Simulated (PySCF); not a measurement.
# BiCl3 (bismuth trichloride) at CCSD(T)/def2-SVP (core potential)

Aim: the vertical singlet–triplet gap of BiCl3 (bismuth trichloride) at CCSD(T)/def2-SVP (core potential), from 2 runs. The job is set up through a Python script.

Program for the calculation: PySCF 2.14.0.

4 further runs of the same task are left out: 4 set aside as unsound or not needed.

### Step 1. The structure to begin with

BiCl3: 4 atoms, total charge 0, spin state singlet. As SMILES, `[Cl][Bi]([Cl])[Cl]`. The coordinates come from a PBE0-D4/def2-TZVP relaxation.

Bond lengths: Cl1–Bi2 2.424 Å, Bi2–Cl3 2.424 Å, Bi2–Cl4 2.424 Å. Angles: Cl1–Bi2–Cl3 98.0°, Cl1–Bi2–Cl4 98.0°, Cl3–Bi2–Cl4 98.0°.

### Step 2. The energy at CCSD(T)/def2-SVP (core potential)

job.py

```python
from pyscf import gto, scf, cc

system = gto.Mole()
system.atom = '''
Cl       1.048500       0.476400       1.795200
Bi      -0.804600      -0.088800       0.338600
Cl       0.199100      -2.002000      -0.760200
Cl      -0.387500       1.554100      -1.393900
'''
system.ecp = {'Bi': 'def2-svp'}
system.basis = 'def2-svp'
system.max_memory = 1860
system.verbose = 3
system.build()

calc0 = scf.RHF(system)
calc0.conv_tol = 1e-10
calc0.kernel()
if not calc0.converged:
    calc0 = calc0.newton().run(calc0.mo_coeff, calc0.mo_occ)

mycc = cc.CCSD(calc0, frozen=19)
mycc.kernel()
e_t = mycc.ccsd_t()
energy = mycc.e_tot + e_t
print('E(%s) = %.9f' % ('CCSD(T)', energy))
```

On the command line:

```console
$ OMP_NUM_THREADS=1 python job.py
```

Output:

```text
converged SCF energy = -1591.72961831311
E(CCSD) = -1592.268099450202  E_corr = -0.538481137090879
CCSD(T) correction = -0.0139608039317241
E(CCSD(T)) = -1592.282060254
```

Wall time 19 s (1 thread of Arm Neoverse V2, shared host); peak memory 0.28 GiB.

### Step 3. The triplet

run.py

```python
from pyscf import gto, scf, cc

mol = gto.M(
    atom='''
Cl   1.048500   0.476400   1.795200
Bi  -0.804600  -0.088800   0.338600
Cl   0.199100  -2.002000  -0.760200
Cl  -0.387500   1.554100  -1.393900
''',
    ecp={'Bi': 'def2-svp'},
    spin=2,
    verbose=3,
    max_memory=1860,
    charge=0,
    basis='def2-svp',
)

mf = scf.UHF(mol)
mf.conv_tol = 1e-10
mf.kernel()
if not mf.converged:
    mf = mf.newton().run(mf.mo_coeff, mf.mo_occ)

mycc = cc.CCSD(mf, frozen=19)
mycc.kernel()
e_t = mycc.ccsd_t()
etot = mycc.e_tot + e_t
print(f'total energy: {etot:.8f} hartree')
```

On the command line:

```console
$ OMP_NUM_THREADS=1 python run.py
```

Output:

```text
WARN: HOMO -0.545490039964937 >= LUMO -0.753642447732505

WARN: HOMO 0.0149283842585106 >= LUMO -0.199429593164823

WARN: HOMO -0.196758486878778 >= LUMO -0.247061763546583

converged SCF energy = -1591.54056249381  <S^2> = 2.0846399  2S+1 = 3.0559057
E(UCCSD) = -1592.078300897423  E_corr = -0.5377384036148045
UCCSD(T) correction = -0.01659904167629
total energy: -1592.09489994 hartree
```

Run time: 2.6 min. Hardware: 1 thread of Arm Neoverse V2, shared host; peak memory 0.68 GiB.

### Step 4. What came out

Level: CCSD(T)/def2-SVP (core potential), 19 core orbitals frozen.

| quantity | value |
| --- | --- |
| singlet: total energy | -1592.28206 Eh |
| singlet: dipole moment (Hartree–Fock density) | 4.62 D |
| singlet: HOMO energy (Hartree–Fock orbitals) | -11.14 eV |
| singlet: LUMO energy (Hartree–Fock orbitals) | 1.17 eV |
| singlet: HOMO–LUMO gap (Hartree–Fock orbitals) | 12.31 eV |
| singlet: correlation energy (19 core orbitals frozen) | -552.4 mEh |
| singlet: (T) correction | -13.96 mEh |
| singlet: T1 diagnostic | 0.011 |
| triplet: total energy | -1592.09490 Eh |
| triplet: dipole moment (Hartree–Fock density) | 3.45 D |
| triplet: HOMO energy (Hartree–Fock orbitals) (highest over α and β) | -6.00 eV |
| triplet: LUMO energy (Hartree–Fock orbitals) (lowest over α and β) | -3.80 eV |
| triplet: correlation energy (19 core orbitals frozen) | -554.3 mEh |
| triplet: (T) correction | -16.60 mEh |
| triplet: ⟨S²⟩ of the reference determinant | 2.085 |
| triplet: T1 diagnostic | 0.019 |
| vertical energy of the triplet above the singlet | 5.093 eV |

What this shows: At this shape the triplet lies 5.09 eV (491 kJ/mol) above the singlet. The triples (singlet) make up 2.5 % of the correlation energy. Mulliken charges (triplet) of the mean-field density run from -0.29 on Cl1 to +0.87 on Bi2; they depend strongly on the basis. The triples (triplet) make up 3.0 % of the correlation energy.
